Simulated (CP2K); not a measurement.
**C2F2N2Si (SMILES N#C[Si](F)(F)C#N), step by step**

Aim: a geometry optimisation (singlet C2F2N2Si, PM6), then energy and forces (doublet C2F2N2Si−, PM6), then a structure relaxation (doublet C2F2N2Si−, PM6), then energy and forces (singlet C2F2N2Si, PM6) of C2F2N2Si. 

The calculation is run with CP2K 2026.2.

## (1) Starting point

C2F2N2Si has 7 atoms, charge 0, and is taken as a singlet. SMILES: `N#C[Si](F)(F)C#N`. The shape is that of a GFN2-xTB optimisation. The run starts from this shape.

Bond lengths: N1–C2 1.143 Å, C2–Si3 1.857 Å, Si3–F4 1.587 Å, Si3–F5 1.587 Å, Si3–C6 1.857 Å, C6–N7 1.143 Å. Angles: N1–C2–Si3 179.1°, C2–Si3–F4 110.4°, C2–Si3–F5 110.5°, C2–Si3–C6 110.2°, F4–Si3–F5 104.7°, F4–Si3–C6 110.4°, F5–Si3–C6 110.5°, Si3–C6–N7 179.1°.

## (2) A structure relaxation at PM6 (run 1)

Contents of gas.inp:

```
&global
  project gas
  run_type GEO_OPT
  print_level LOW
&end

&motion
  &geo_opt
    optimizer BFGS
    max_iter 100
    max_force 4.5E-04
    rms_force 3.0E-04
  &end
  &print
    &trajectory
      &each
        geo_opt 1
      &end
    &end
    &forces ON
      &each
        geo_opt 1
      &end
    &end
    &restart OFF
    &end
    &restart_history OFF
    &end
  &end
&end

&force_eval
  method QUICKSTEP
  &dft
    &qs
      method PM6
      eps_default 1.0E-10
      &se
        &coulomb
          cutoff [angstrom] 50
          rc_range [angstrom] 0
        &end
        &exchange
          cutoff [angstrom] 50
          rc_range [angstrom] 0
        &end
      &end
    &end
    &poisson
      periodic NONE
      poisson_solver ANALYTIC
    &end
    &scf
      scf_guess ATOMIC
      eps_scf 1.0E-06
      max_scf 100
      added_mos 2
      &diagonalization
        algorithm STANDARD
      &end
      &mixing
        method DIRECT_P_MIXING
        alpha 0.4
      &end
    &end
    &print
      &moments
        periodic F
        reference COM
        max_moment 1
      &end
      &mulliken OFF
      &end
      &hirshfeld OFF
      &end
    &end
  &end
  &subsys
    &cell
      abc 14.4 16.8 15.4
      periodic NONE
    &end
    &coord
      UNIT bohr
      N      1.0660890    -4.0180869     3.0628681
      C      0.5332618    -2.5843706     1.5388985
      Si    -0.3238424    -0.2154099    -0.9035348
      F     -3.1685227    -0.5961708    -1.7759646
      F      1.2982607    -0.6369322    -3.3908301
      C      0.1480411     3.0326136     0.3373350
      N      0.4466935     5.0183567     1.1312279
    &end
    &topology
      &center_coordinates
      &end
    &end
  &end
&end
```

Command:

```bash
$ OMP_NUM_THREADS=1 cp2k.psmp -i gas.inp -o gas.out
```

What it wrote:

```text
CP2K| version string:                                       CP2K version 2026.2
[...]
 GLOBAL| Method name                                                        CP2K
[...]
 GLOBAL| Run type                                                        GEO_OPT
[...]
                             - Atoms:                                          7
[...]
                             - Spherical basis functions:                     33
[...]
 Number of electrons:                                                         36
[...]
     1 P_Mix/Diag. 0.40E+00    0.0     0.94077615       -52.4075397599 -5.24E+01
[...]
  *** SCF run converged in    16 steps ***
[...]
 ENERGY| Total FORCE_EVAL ( QS ) energy [hartree]            -59.604602160969293
[...]
 OPT| Step number                                                              0
[...]
 OPT| Total energy [hartree]                                      -59.6046021610
[...]
 OPT| Step number                                                             11
[...]
 OPT| Total energy [hartree]                                      -59.6085086235
[...]
 OPT| Step number                                                             12
[...]
 OPT| Total energy [hartree]                                      -59.6085091292
[...]
 ***                    GEOMETRY OPTIMIZATION COMPLETED                      ***
[...]
     7 DIIS/Diag.  0.14E-06    0.0     0.00000022       -59.6085091292 -1.63E-11
  *** SCF run converged in     7 steps ***
  Core-core repulsion energy [eV]:                           2654.76186692522970
  Core Hamiltonian energy [eV]:                             -2679.79968017647661
  Two-electron integral energy [eV]:                        -3193.98441956231864
  Electronic energy [eV]:                                   -4276.79188995763525
  Total energy [eV]:                                        -1622.03002303240623
  Atomic reference energy [eV]:                              1616.00928426877613
  Heat of formation [kcal/mol]:                              -138.84154524245233
[...]
 SE_DIPOLE| Moment [Debye]          0.55933457       0.36780300       1.54094618
 SE_DIPOLE| Derivative [a.u.]       0.00000000       0.00000000       0.00000000
 ENERGY| Total FORCE_EVAL ( QS ) energy [hartree]            -59.608509129225901
[...]
```

Run time: 0.7 s. Hardware: 1 thread of Arm Neoverse N1, shared host; peak memory 0.14 GiB.

The path in brief:

```csv
step,energy from the first frame kept (eV),largest force (eV/Å)
1,0.0000,0.5587
2,-0.0142,0.4870
3,-0.0189,0.3406
4,-0.0217,0.0919
5,-0.0227,0.0605
6,-0.0233,0.1234
7,-0.0240,0.1410
8,-0.0246,0.1010
9,-0.0251,0.0416
10,-0.0253,0.0174
11,-0.0254,0.0173
12,-0.0254,0.0056
13,-0.0254,0.0056
```

After the run. Bond lengths: N1–C2 1.160 Å, C2–Si3 1.819 Å, Si3–F4 1.554 Å, Si3–F5 1.554 Å, Si3–C6 1.819 Å, C6–N7 1.160 Å. Angles: N1–C2–Si3 179.4°, C2–Si3–F4 108.8°, C2–Si3–F5 108.8°, C2–Si3–C6 114.8°, F4–Si3–F5 106.7°, F4–Si3–C6 108.8°, F5–Si3–C6 108.7°, Si3–C6–N7 179.4°.

## (3) The doublet anion: energy and forces at PM6 (run 2)

Contents of calc.inp:

```
&FORCE_EVAL
 METHOD Quickstep
 &DFT
  CHARGE -1
  MULTIPLICITY 2
  UKS T
  &QS
   METHOD PM6
   EPS_DEFAULT 1.0E-10
   &SE
    &COULOMB
     CUTOFF [angstrom] 50
     RC_RANGE [angstrom] 0
    &END COULOMB
    &EXCHANGE
     CUTOFF [angstrom] 50
     RC_RANGE [angstrom] 0
    &END EXCHANGE
   &END SE
  &END QS
  # isolated system
  &POISSON
   PERIODIC NONE
   POISSON_SOLVER ANALYTIC
  &END POISSON
  &SCF
   SCF_GUESS ATOMIC
   EPS_SCF 1.0E-06
   MAX_SCF 80
   ADDED_MOS 8
   &DIAGONALIZATION
    ALGORITHM STANDARD
   &END DIAGONALIZATION
   &MIXING
    METHOD DIRECT_P_MIXING
    ALPHA 0.4
   &END MIXING
  &END SCF
  &PRINT
   &MOMENTS
    PERIODIC F
    REFERENCE COM
    MAX_MOMENT 1
   &END MOMENTS
   &MO ON
    ENERGIES T
    OCCUPATION_NUMBERS T
    NDIGITS 6
    &EACH
     QS_SCF 0
    &END EACH
    ADD_LAST NUMERIC
   &END MO
   &HIRSHFELD OFF
   &END HIRSHFELD
  &END PRINT
 &END DFT
 &SUBSYS
  # vacuum box
  &CELL
   ABC 14.3 16.9 15.3
   PERIODIC NONE
  &END CELL
  &COORD
   UNIT bohr
   N     15.5724053    11.2307028    17.6754172
   C     15.0506141    12.7571253    16.1919444
   Si    14.2416280    15.1764018    13.8887557
   F     11.4421613    14.8113710    13.0789778
   F     15.8773050    14.7741037    11.4828943
   C     14.6635963    18.4066657    14.9839219
   N     14.9403902    20.4585832    15.7022068
  &END COORD
  &TOPOLOGY
   &CENTER_COORDINATES
   &END CENTER_COORDINATES
  &END TOPOLOGY
 &END SUBSYS
 # extra output
 &PRINT
  &FORCES ON
  &END FORCES
 &END PRINT
&END FORCE_EVAL
&GLOBAL
 PROJECT calc
 RUN_TYPE ENERGY_FORCE
 PRINT_LEVEL MEDIUM
&END GLOBAL
```

Command:

```bash
$ OMP_NUM_THREADS=1 cp2k.psmp -i calc.inp > calc.out 2>&1
```

What it wrote:

```text
CP2K| version string:                                       CP2K version 2026.2
[...]
 GLOBAL| Method name                                                        CP2K
[...]
 GLOBAL| Run type                                                   ENERGY_FORCE
[...]
                             - Atoms:                                          7
[...]
                             - Spherical basis functions:                     33
[...]
 Number of electrons:                                                         19
[...]
     1 P_Mix/Diag. 0.40E+00    0.0     0.46093736       -52.6642863194 -5.27E+01
[...]
    30 DIIS/Diag.  0.19E-06    0.0     0.00000053       -59.6671287019 -1.25E-11
  *** SCF run converged in    30 steps ***
  Core-core repulsion energy [eV]:                           2654.76191655818229
  Core Hamiltonian energy [eV]:                             -2713.11537175363128
  Two-electron integral energy [eV]:                        -3130.54337506328375
  Electronic energy [eV]:                                   -4278.38705928527270
  Total energy [eV]:                                        -1623.62514272709086
  Atomic reference energy [eV]:                              1616.00928426877613
  Heat of formation [kcal/mol]:                              -175.62588217374781
[...]
 SE_DIPOLE| Moment [Debye]          1.16393405       0.76628992       3.21085623
 SE_DIPOLE| Derivative [a.u.]       0.00000000       0.00000000       0.00000000
 ENERGY| Total FORCE_EVAL ( QS ) energy [hartree]            -59.667128701943426
 FORCES| Atomic forces [hartree/bohr]
 FORCES|   Atom     x               y               z               |f|
 FORCES|      1  5.73382816E-03 -2.22474032E-02  1.64430049E-02   2.82523653E-02
 FORCES|      2 -5.53044831E-03  3.46700009E-02 -1.61588021E-02   3.86484373E-02
 FORCES|      3 -9.52048799E-04 -6.27066396E-04 -2.62765551E-03   2.86429445E-03
 FORCES|      4 -8.52158018E-04 -3.47354364E-04 -1.35909525E-03   1.64133124E-03
 FORCES|      5 -2.12052710E-04 -3.59868686E-04 -1.60894514E-03   1.66228045E-03
 FORCES|      6 -5.09548569E-04 -3.86449245E-02 -4.83486799E-04   3.86513078E-02
 FORCES|      7  2.32242824E-03  2.75566162E-02  5.79497988E-03   2.82549564E-02
 FORCES| Sum     8.32667268E-17 -5.55111512E-17  7.77156117E-16
 FORCES| Total atomic force                                       7.83572885E-16
[...]
```

Wall time 0.5 s (1 thread of Arm Neoverse N1, shared host); peak memory 0.14 GiB.

## (4) The doublet anion: a structure relaxation at PM6 (run 3)

Contents of job.inp:

```
&FORCE_EVAL
    METHOD QS
    &DFT
        CHARGE -1
        MULTIPLICITY 2
        UKS T
        &QS
            METHOD PM6
            EPS_DEFAULT 1.0E-10
            &SE
                &COULOMB
                    CUTOFF [angstrom] 50
                    RC_RANGE [angstrom] 0
                &END COULOMB
                &EXCHANGE
                    CUTOFF [angstrom] 50
                    RC_RANGE [angstrom] 0
                &END EXCHANGE
            &END SE
        &END QS
        ! isolated system
        &POISSON
            PERIODIC NONE
            POISSON_SOLVER ANALYTIC
        &END POISSON
        &SCF
            SCF_GUESS ATOMIC
            EPS_SCF 1.0E-06
            MAX_SCF 80
            ADDED_MOS 8
            &DIAGONALIZATION
                ALGORITHM STANDARD
            &END DIAGONALIZATION
            &MIXING
                METHOD DIRECT_P_MIXING
                ALPHA 0.4
            &END MIXING
        &END SCF
        &PRINT
            &MOMENTS
                PERIODIC F
                REFERENCE COM
                MAX_MOMENT 1
            &END MOMENTS
            &MULLIKEN OFF
            &END MULLIKEN
            &HIRSHFELD OFF
            &END HIRSHFELD
        &END PRINT
    &END DFT
    ! structure
    &SUBSYS
        &CELL
            ABC 14.3 16.9 15.3
            PERIODIC NONE
        &END CELL
        &COORD
            UNIT bohr
            N     15.5724053    11.2307028    17.6754172
            C     15.0506141    12.7571253    16.1919444
            Si    14.2416280    15.1764018    13.8887557
            F     11.4421613    14.8113710    13.0789778
            F     15.8773050    14.7741037    11.4828943
            C     14.6635963    18.4066657    14.9839219
            N     14.9403902    20.4585832    15.7022068
        &END COORD
        &TOPOLOGY
            &CENTER_COORDINATES
            &END CENTER_COORDINATES
        &END TOPOLOGY
    &END SUBSYS
&END FORCE_EVAL

! ionic moves
&MOTION
    &GEO_OPT
        OPTIMIZER BFGS
        MAX_ITER 100
        MAX_FORCE 4.5E-04
        RMS_FORCE 3.0E-04
    &END GEO_OPT
    &PRINT
        &TRAJECTORY
            &EACH
                GEO_OPT 1
            &END EACH
        &END TRAJECTORY
        &FORCES ON
            &EACH
                GEO_OPT 1
            &END EACH
        &END FORCES
        &RESTART OFF
        &END RESTART
        &RESTART_HISTORY OFF
        &END RESTART_HISTORY
    &END PRINT
&END MOTION

&GLOBAL
    PROJECT_NAME job
    RUN_TYPE GEO_OPT
    PRINT_LEVEL LOW
&END GLOBAL
```

Command:

```bash
$ OMP_NUM_THREADS=1 cp2k.psmp job.inp > job.out
```

What it wrote:

```text
CP2K| version string:                                       CP2K version 2026.2
[...]
 GLOBAL| Method name                                                        CP2K
[...]
 GLOBAL| Run type                                                        GEO_OPT
[...]
                             - Atoms:                                          7
[...]
                             - Spherical basis functions:                     33
[...]
 Number of electrons:                                                         19
[...]
     1 P_Mix/Diag. 0.40E+00    0.0     0.46093736       -52.6642863194 -5.27E+01
[...]
  *** SCF run converged in    30 steps ***
[...]
 ENERGY| Total FORCE_EVAL ( QS ) energy [hartree]            -59.667128701943426
[...]
 OPT| Step number                                                              0
[...]
 OPT| Total energy [hartree]                                      -59.6671287019
[...]
 OPT| Step number                                                             11
[...]
 OPT| Total energy [hartree]                                      -59.6742692893
[...]
 OPT| Step number                                                             12
[...]
 OPT| Total energy [hartree]                                      -59.6742695103
[...]
 ***                    GEOMETRY OPTIMIZATION COMPLETED                      ***
[...]
    10 DIIS/Diag.  0.26E-06    0.0     0.00000059       -59.6742695103 -1.02E-11
  *** SCF run converged in    10 steps ***
  Core-core repulsion energy [eV]:                           2654.87306910451207
  Core Hamiltonian energy [eV]:                             -2712.06888281807142
  Two-electron integral energy [eV]:                        -3133.24728057916627
  Electronic energy [eV]:                                   -4278.69252310765478
  Total energy [eV]:                                        -1623.81945400314248
  Atomic reference energy [eV]:                              1616.00928426877613
  Heat of formation [kcal/mol]:                              -180.10680700443638
[...]
 SE_DIPOLE| Moment [Debye]          1.16894937       0.77044193       3.22862023
 SE_DIPOLE| Derivative [a.u.]       0.00000000       0.00000000       0.00000000
 ENERGY| Total FORCE_EVAL ( QS ) energy [hartree]            -59.674269510255002
[...]
```

It took 1.4 s on 1 thread of Arm Neoverse N1, shared host; peak memory 0.14 GiB.

The path in brief:

```csv
step,energy from the first frame kept (eV),largest force (eV/Å)
1,0.0000,0.5013
2,-0.0217,1.1035
3,-0.0395,0.2048
4,-0.0490,0.3558
5,-0.0622,0.6392
6,-0.0774,0.3180
7,-0.0798,0.1795
8,-0.0814,0.1067
9,-0.0815,0.0423
10,-0.0816,0.0292
11,-0.0817,0.0178
12,-0.0817,0.0095
13,-0.0817,0.0095
```

After the run. Bond lengths: N1–C2 1.170 Å, C2–Si3 1.829 Å, Si3–F4 1.547 Å, Si3–F5 1.547 Å, Si3–C6 1.829 Å, C6–N7 1.170 Å. Angles: N1–C2–Si3 173.6°, C2–Si3–F4 113.5°, C2–Si3–F5 113.5°, C2–Si3–C6 96.0°, F4–Si3–F5 107.0°, F4–Si3–C6 113.5°, F5–Si3–C6 113.5°, Si3–C6–N7 173.6°.

## (5) Energy and forces at PM6 (run 4)

Contents of mol.inp:

```
&GLOBAL
 PROJECT_NAME mol
 RUN_TYPE ENERGY_FORCE
 PRINT_LEVEL MEDIUM
&END GLOBAL

&FORCE_EVAL
 METHOD QS
 &DFT
  CHARGE 0
  MULTIPLICITY 1
  &QS
   METHOD PM6
   EPS_DEFAULT 1.0E-10
   &SE
    &COULOMB
     CUTOFF [angstrom] 50
     RC_RANGE [angstrom] 0
    &END COULOMB
    &EXCHANGE
     CUTOFF [angstrom] 50
     RC_RANGE [angstrom] 0
    &END EXCHANGE
   &END SE
  &END QS
  &POISSON
   PERIODIC NONE
   POISSON_SOLVER ANALYTIC
  &END POISSON
  &SCF
   SCF_GUESS ATOMIC
   EPS_SCF 1.0E-06
   MAX_SCF 100
   ADDED_MOS 2
   &DIAGONALIZATION
    ALGORITHM STANDARD
   &END DIAGONALIZATION
   &MIXING
    METHOD DIRECT_P_MIXING
    ALPHA 0.4
   &END MIXING
  &END SCF
  &PRINT
   &MOMENTS
    PERIODIC F
    REFERENCE COM
    MAX_MOMENT 1
   &END MOMENTS
   &MO ON
    ENERGIES T
    OCCUPATION_NUMBERS T
    NDIGITS 6
    &EACH
     QS_SCF 0
    &END EACH
    ADD_LAST NUMERIC
   &END MO
   &HIRSHFELD OFF
   &END HIRSHFELD
  &END PRINT
 &END DFT
 &SUBSYS
  &CELL
   ABC [angstrom] 14.3 16.5 15.5
   PERIODIC NONE
  &END CELL
  &COORD
   UNIT bohr
   N     15.4849110    11.7655086    17.7128017
   C     14.9367581    13.2359630    16.1556088
   Si    13.9964304    15.2357600    13.4969248
   F     11.2078296    14.8740041    12.6983719
   F     15.6300514    14.8363929    11.1059696
   C     14.5933798    18.2486713    15.0837524
   N     14.9014032    20.2834509    15.8914364
  &END COORD
  &TOPOLOGY
   &CENTER_COORDINATES
   &END CENTER_COORDINATES
  &END TOPOLOGY
 &END SUBSYS
 &PRINT
  &FORCES ON
  &END FORCES
 &END PRINT
&END FORCE_EVAL
```

Command:

```bash
$ OMP_NUM_THREADS=1 cp2k.psmp mol.inp > mol.out
```

What it wrote:

```text
CP2K| version string:                                       CP2K version 2026.2
[...]
 GLOBAL| Method name                                                        CP2K
[...]
 GLOBAL| Run type                                                   ENERGY_FORCE
[...]
                             - Atoms:                                          7
[...]
                             - Spherical basis functions:                     33
[...]
 Number of electrons:                                                         36
[...]
     1 P_Mix/Diag. 0.40E+00    0.0     0.93449176       -52.3992991129 -5.24E+01
[...]
    16 DIIS/Diag.  0.18E-06    0.0     0.00000068       -59.5989934188 -9.59E-12
  *** SCF run converged in    16 steps ***
  Core-core repulsion energy [eV]:                           2654.87305844073535
  Core Hamiltonian energy [eV]:                             -2679.30474143554738
  Two-electron integral energy [eV]:                        -3194.67880877508196
  Electronic energy [eV]:                                   -4276.64414582308837
  Total energy [eV]:                                        -1621.77108738235279
  Atomic reference energy [eV]:                              1616.00928426877613
  Heat of formation [kcal/mol]:                              -132.87034682591261
[...]
 SE_DIPOLE| Moment [Debye]          0.97926209       0.64543412       2.70475879
 SE_DIPOLE| Derivative [a.u.]       0.00000000       0.00000000       0.00000000
 ENERGY| Total FORCE_EVAL ( QS ) energy [hartree]            -59.598993418764508
 FORCES| Atomic forces [hartree/bohr]
 FORCES|   Atom     x               y               z               |f|
 FORCES|      1 -4.10956108E-03  1.97144085E-02 -1.18819032E-02   2.33821730E-02
 FORCES|      2 -6.23153546E-04 -3.16553711E-02 -9.79651515E-04   3.16766564E-02
 FORCES|      3  1.14802540E-02  7.56554649E-03  3.17034689E-02   3.45563838E-02
 FORCES|      4 -3.49193899E-03 -2.57159707E-04 -8.29502820E-05   3.50237773E-03
 FORCES|      5  2.63323162E-03 -3.08526986E-04 -2.28743217E-03   3.50163441E-03
 FORCES|      6 -4.71886401E-03  2.81372021E-02 -1.37645637E-02   3.16770111E-02
 FORCES|      7 -1.16996795E-03 -2.31960993E-02 -2.70696809E-03   2.33828040E-02
 FORCES| Sum     5.27355937E-16  2.22044605E-16  1.11022302E-16
 FORCES| Total atomic force                                       5.82867088E-16
[...]
```

Run time: 0.4 s. Hardware: 1 thread of Arm Neoverse N1, shared host; peak memory 0.14 GiB.

## (6) Summary of results

```
                                                              quantity            value
                                   run 1, PM6: total energy at the end     -59.60851 Eh
                                             run 1, PM6: dipole moment           1.68 D
                                         run 1, PM6: heat of formation  -138.8 kcal/mol
                                    doublet anion, run 2: total energy     -59.66713 Eh
              doublet anion, run 2: HOMO energy (highest over α and β)         -1.85 eV
               doublet anion, run 2: LUMO energy (lowest over α and β)          3.84 eV
       doublet anion, run 2: heat of formation at this unrelaxed shape  -175.6 kcal/mol
                        doublet anion, run 2: largest force on an atom       1.988 eV/Å
                         doublet anion, run 3: total energy at the end     -59.67427 Eh
                               doublet anion, run 3: heat of formation  -180.1 kcal/mol
                                              run 4, PM6: total energy     -59.59899 Eh
                                             run 4, PM6: dipole moment           2.95 D
                                               run 4, PM6: HOMO energy        -12.01 eV
                                               run 4, PM6: LUMO energy         -1.82 eV
                                             run 4, PM6: HOMO–LUMO gap         10.19 eV
                 run 4, PM6: heat of formation at this unrelaxed shape  -132.9 kcal/mol
                                  run 4, PM6: largest force on an atom       1.777 eV/Å
adiabatic electron affinity (to the doublet anion, no zero-point term)         1.789 eV
```

The adiabatic electron affinity (to the doublet anion, no zero-point term) is 1.79 eV (173 kJ/mol). The largest force (run 4, PM6) is 1.78 eV/Å: the shape isn't a stationary point for this species at this level. The optimisation (run 1, PM6) took 12 steps. The optimisation (doublet anion, run 3) took 12 steps. Mulliken charges (run 4, PM6) run from -0.24 on F5 to +0.99 on Si3.
